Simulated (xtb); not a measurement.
# One shape, several levels: C2H8BClP− (SMILES C[BH-](P)CCl)

Wanted: a comparison of 3 runs (GFN2-xTB, GFN0-xTB, GFN1-xTB) of C2H8BClP−. 

The results are computed with xtb 6.7.1.

1 further run of the same task is left out (set aside as unsound or not needed).

## 1. The structure to begin with

The species is C2H8BClP− (13 atoms), meant as a singlet with charge -1. SMILES: `C[BH-](P)CCl`. The C4–Cl5 distance was set to 3.223 Å, away from the relaxed value. At this shape a bond of the SMILES string is far longer than usual.

Bond lengths: C1–B2 1.632 Å, B2–P3 2.030 Å, B2–C4 1.638 Å, C1–H6 1.093 Å, C1–H7 1.093 Å, C1–H8 1.092 Å, B2–H9 1.206 Å, P3–H10 1.387 Å, P3–H11 1.384 Å, C4–H12 1.094 Å, C4–H13 1.093 Å. Some angles: C1–B2–P3 109.1°, C1–B2–C4 111.5°, P3–B2–C4 103.3°, C1–B2–H9 113.1°, P3–B2–H9 107.8°, C4–B2–H9 111.5°, B2–C1–H6 111.2°, B2–C1–H7 112.2°, B2–C1–H8 112.1°, B2–P3–H10 97.3°.

## 2. Energy and gradient at GFN2-xTB (run 1)

The input, start.xyz:

```xyz
13

C      0.11760200    -1.84195800    -0.00885600
B      1.25534200    -0.67155800     0.01564400
P      3.00927200    -1.43673800    -0.66082600
C      0.91894200     0.51361200    -1.06375600
Cl    -1.72324000     2.20603000    -0.32733000
H     -0.85958800    -1.44993800     0.28265400
H      0.00307200    -2.28538800    -1.00078600
H      0.35269200    -2.65726800     0.67910400
H      1.44917200    -0.22306800     1.11784400
H      3.83040200    -0.40520800    -0.22975600
H      3.30290200    -2.17402800     0.47344400
H      1.70978200     1.26637200    -1.13505600
H      0.72552200     0.13277200    -2.06999600
```

Run with:

```console
$ xtb start.xyz --grad --chrg -1 -u 0 --json > run.log 2> xtb.err
```

Standard output:

```text
* xtb version 6.7.1
[...]
          :  # basis functions                  40          :
[...]
          :  # electrons                        32          :
[...]
          :  Hamiltonian                  GFN2-xTB          :
[...]
          :  net charge                         -1          :
          :  unpaired electrons                  0          :
[...]
   *** convergence criteria satisfied after 25 iterations ***
[...]
         ::                     SUMMARY                     ::
         :::::::::::::::::::::::::::::::::::::::::::::::::::::
         :: total energy             -16.790749741480 Eh    ::
         :: gradient norm              0.080691424942 Eh/a0 ::
         :: HOMO-LUMO gap              0.479678910985 eV    ::
         ::.................................................::
         :: SCC energy               -16.920751171236 Eh    ::
         :: -> isotropic ES            0.142878812338 Eh    ::
         :: -> anisotropic ES          0.005738363955 Eh    ::
         :: -> anisotropic XC          0.009028607017 Eh    ::
         :: -> dispersion             -0.008789853259 Eh    ::
         :: repulsion energy           0.130001429756 Eh    ::
         :: add. restraining           0.000000000000 Eh    ::
         :: total charge              -0.999999999810 e     ::
         :::::::::::::::::::::::::::::::::::::::::::::::::::::
[...]
        16        1.9999           -0.2118492              -5.7647 (HOMO)
        17        0.0003           -0.1942213              -5.2850 (LUMO)
[...]
          | TOTAL ENERGY              -16.790749741480 Eh   |
          | GRADIENT NORM               0.080691424942 Eh/α |
          | HOMO-LUMO GAP               0.479678910985 eV   |
           -------------------------------------------------
[...]
```

Standard error:

```text
normal termination of xtb
```

It took 0.038 s on 1 thread of Intel Xeon 6975P-C (Granite Rapids), shared host.

## 3. Energy and forces at GFN0-xTB (run 2)

start.xyz is that of step 2.

Run with:

```console
$ xtb --gfn0 --grad --json -c -1 -- start.xyz > xtb.out
```

Standard output:

```text
* xtb version 6.7.1
[...]
          :  # basis functions                  48          :
[...]
          :  # electrons                        32          :
[...]
 Zeroth order Hamiltonian       ...        0 min,  0.000 sec ( 10.102%)
[...]
         ::                     SUMMARY                     ::
         :::::::::::::::::::::::::::::::::::::::::::::::::::::
         :: total energy             -18.120519981767 Eh    ::
         :: gradient norm              0.108373335212 Eh/a0 ::
         :: HOMO-LUMO gap              1.039871343070 eV    ::
         ::.................................................::
         :: H0 energy                -17.005832930779 Eh    ::
         :: repulsion energy           0.152841012258 Eh    ::
         :: electrostat energy        -1.238059183070 Eh    ::
         :: -> Gsolv                   0.000000000000 Eh    ::
         ::    -> Gsasa                0.000000000000 Eh    ::
         ::    -> Gshift               0.000000000000 Eh    ::
         :: dispersion energy         -0.004187112901 Eh    ::
         :: short-range corr.         -0.025281767275 Eh    ::
         :: add. restraining           0.000000000000 Eh    ::
         :: total charge              -1.000000000000 e     ::
         :::::::::::::::::::::::::::::::::::::::::::::::::::::
[...]
        16        2.0000           -0.4050958             -11.0232 (HOMO)
        17                         -0.3668812              -9.9833 (LUMO)
[...]
          | TOTAL ENERGY              -18.120519981767 Eh   |
          | GRADIENT NORM               0.108373335212 Eh/α |
          | HOMO-LUMO GAP               1.039871343070 eV   |
           -------------------------------------------------
[...]
```

Standard error:

```text
normal termination of xtb
```

It took 0.029 s on 1 thread of Intel Xeon 6975P-C (Granite Rapids), shared host.

## 4. Energy and gradient at GFN1-xTB (run 3)

The input, mol.xyz:

```xyz
13
C2H8BClP
C      0.11760    -1.84196    -0.00886
B      1.25534    -0.67156     0.01564
P      3.00927    -1.43674    -0.66083
C      0.91894     0.51361    -1.06376
Cl    -1.72324     2.20603    -0.32733
H     -0.85959    -1.44994     0.28265
H      0.00307    -2.28539    -1.00079
H      0.35269    -2.65727     0.67910
H      1.44917    -0.22307     1.11784
H      3.83040    -0.40521    -0.22976
H      3.30290    -2.17403     0.47344
H      1.70978     1.26637    -1.13506
H      0.72552     0.13277    -2.07000
```

Run with:

```console
$ xtb mol.xyz --gfn 1 --grad --chrg -1 -u 0 | tee out.txt
```

Standard output:

```text
* xtb version 6.7.1
[...]
          :  # basis functions                  48          :
[...]
          :  # electrons                        32          :
[...]
          :  Hamiltonian                  GFN1-xTB          :
[...]
          :  net charge                         -1          :
          :  unpaired electrons                  0          :
[...]
   *** convergence criteria satisfied after 13 iterations ***
[...]
         ::                     SUMMARY                     ::
         :::::::::::::::::::::::::::::::::::::::::::::::::::::
         :: total energy             -17.007068588150 Eh    ::
         :: gradient norm              0.101018401088 Eh/a0 ::
         :: HOMO-LUMO gap              1.232166090609 eV    ::
         ::.................................................::
         :: SCC energy               -17.138691779720 Eh    ::
         :: -> electrostatic           0.106028252178 Eh    ::
         :: repulsion energy           0.136701816670 Eh    ::
         :: dispersion energy         -0.005078625101 Eh    ::
         :: halogen bond corr.         0.000000000000 Eh    ::
         :: add. restraining           0.000000000000 Eh    ::
         :: total charge              -0.999999999992 e     ::
         :::::::::::::::::::::::::::::::::::::::::::::::::::::
[...]
        16        2.0000           -0.2865011              -7.7961 (HOMO)
        17                         -0.2412198              -6.5639 (LUMO)
[...]
          | TOTAL ENERGY              -17.007068588150 Eh   |
          | GRADIENT NORM               0.101018401088 Eh/α |
          | HOMO-LUMO GAP               1.232166090609 eV   |
           -------------------------------------------------
[...]
```

Standard error:

```text
normal termination of xtb
```

Run time: 0.033 s. Hardware: 1 thread of Intel Xeon 6975P-C (Granite Rapids), shared host.

## 5. The series

```tsv
run	level	energy (Eh)	HOMO energy (eV)	LUMO energy (eV)	HOMO–LUMO gap (eV)	wall time
1	GFN2-xTB	-16.790750	-5.76	-5.29	0.48	0.038 s
2	GFN0-xTB	-18.120520	-11.02	-9.98	1.04	0.029 s
3	GFN1-xTB	-17.007069	-7.80	-6.56	1.23	0.033 s
```

## 6. Summary of results

| quantity | value |
| --- | --- |
| run 3: total energy | -17.00707 Eh |
| run 3: HOMO energy | -7.80 eV |
| run 3: LUMO energy | -6.56 eV |
| run 3: HOMO–LUMO gap | 1.23 eV |
| run 3: dispersion energy | -13.33 kJ/mol |
| run 3: largest force on an atom | 3.937 eV/Å |

**Reading.** The HOMO–LUMO gap runs from 0.48 eV (GFN2-xTB) to 1.23 eV (GFN1-xTB). Force-field and semi-empirical energies have zeros of their own, so their totals don't compare. All runs together took 0.1 s, the longest 0.038 s.
